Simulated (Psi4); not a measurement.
# F3In (SMILES [F][In]([F])[F]) at HF/def2-SVP (core potential)

We compute energy and forces of F3In. 

The results are computed with Psi4 1.11.

## 1. The structure to begin with

F3In: 4 atoms, total charge 0, spin state singlet. SMILES: `[F][In]([F])[F]`. The coordinates come from a PBE0-D4/def2-TZVP relaxation.

Bond lengths: F1–In2 1.918 Å, In2–F3 1.918 Å, In2–F4 1.918 Å. Angles: F1–In2–F3 120.0°, F1–In2–F4 120.0°, F3–In2–F4 120.0°.

## 2. Energy and gradient at HF/def2-SVP (core potential)

File f3in.in:

```
memory 1600 mb

molecule {
  F     -1.305700    -0.375500     1.339800
  In     0.013900    -0.015100    -0.005100
  F      1.768100    -0.777100     0.143700
  F     -0.421000     1.107400    -1.498700
  symmetry c1
  no_reorient
  no_com
}

set {
  puream        true
  e_convergence 1e-09
  d_convergence 1e-08
  scf_type      pk
}

result, w = gradient('hf/def2-SVP', return_wfn=True)
oeprop(w, 'QUADRUPOLE', 'DIPOLE', 'LOWDIN_CHARGES')
```

Launch:

```
$ psi4 -n 1 f3in.in f3in.out
```

f3in.out:

```text
Psi4 1.11 release

gradient() will perform analytic gradient computation.

   => Loading Basis Set <=

    Name: DEF2-SVP
    Role: ORBITAL
    Keyword: BASIS

    !!!  WARNING: ECP capability is in beta. Please check occupations closely.  !!!

         ---------------------------------------------------------
                                   SCF
                              RHF Reference
                        1 Threads,   1525 MiB Core
         ---------------------------------------------------------

  ==> Geometry <==

    Molecular point group: c1
    Full point group: C1

    Geometry (in Angstrom), charge = 0, multiplicity = 1:

       Center              X                  Y                   Z               Mass
    ------------   -----------------  -----------------  -----------------  -----------------
         F           -1.305700000000    -0.375500000000     1.339800000000    18.998403162730
         IN           0.013900000000    -0.015100000000    -0.005100000000   114.903878776000
         F            1.768100000000    -0.777100000000     0.143700000000    18.998403162730
         F           -0.421000000000     1.107400000000    -1.498700000000    18.998403162730

  Running in c1 symmetry.

[... 83 lines left out ...]
   @RHF iter SAD:  -484.97483972151224   -4.84975e+02   0.00000e+00
[... 2 lines left out ...]
   @RHF iter   3:  -487.33849611981418   -7.93752e-02   3.66527e-04 ADIIS/DIIS
[... 2 lines left out ...]
   @RHF iter   6:  -487.33937326593752   -6.08253e-06   8.86352e-06 DIIS
[... 2 lines left out ...]
   @RHF iter   9:  -487.33937364629600   -1.44405e-09   8.99717e-08 DIIS
[... 2 lines left out ...]
  Energy and wave function converged.
[... 32 lines left out ...]
    Nuclear Repulsion Energy =            195.1097427629327967
[... 2 lines left out ...]
    Total Energy =                       -487.3393736463380606
[... 16 lines left out ...]
 Dipole Z            :          0.4607754           -0.4609042           -0.0001288
[... 59 lines left out ...]
	total time  =          6 seconds =       0.10 minutes

Properties will be evaluated at   0.000000,   0.000000,   0.000000 [a0]
OEProp: No title given, name of density matrix used for the following properties is 'SCF density'

 Multipole Moments:

 ------------------------------------------------------------------------------------
     Multipole            Electronic (a.u.)      Nuclear  (a.u.)        Total (a.u.)
 ------------------------------------------------------------------------------------

 L = 1.  Multiply by 2.5417464519 to convert [e a0] to [Debye]
 Dipole X            :         -1.2553283            1.2557230            0.0003948
 Dipole Y            :          1.3678463           -1.3679727           -0.0001265
 Dipole Z            :          0.4607754           -0.4609042           -0.0001288
 Magnitude           :                                                    0.0004341

 L = 2.  Multiply by 1.3450342976 to convert [e a0^2] to [Debye ang]
 Quadrupole XX       :       -194.1140615          160.9782363          -33.1358252
 Quadrupole XY       :         46.3477851          -43.4014640            2.9463212
 Quadrupole XZ       :         29.6722151          -27.7851070            1.8871081
[... 5 lines of this table left out ...]
 Traceless ZZ        :        -13.0819085           12.2481687           -0.8337398

 ------------------------------------------------------------------------------------
  Lowdin Charges: (a.u.)
   Center  Symbol    Alpha    Beta     Spin     Total
       1     F     4.69481  4.69481  0.00000 -0.38961
       2    IN     9.91559  9.91559  0.00000  1.16882
       3     F     4.69480  4.69480  0.00000 -0.38960
       4     F     4.69480  4.69480  0.00000 -0.38961

  Total alpha = 24.00000, Total beta = 24.00000, Total charge =  0.00000

    Psi4 run time: 0:00:08.63
```

Wall time 11 s (1 thread of AMD EPYC 7R43 (Zen 3), shared host); peak memory 0.22 GiB.

## 3. Results

Level: HF/def2-SVP (core potential).

| quantity | value |
| --- | --- |
| total energy | -487.33937 Eh |
| dipole moment | 0.00 D |
| HOMO energy | -16.04 eV |
| LUMO energy | 0.18 eV |
| HOMO–LUMO gap | 16.22 eV |
| largest force on an atom | 0.010 eV/Å |
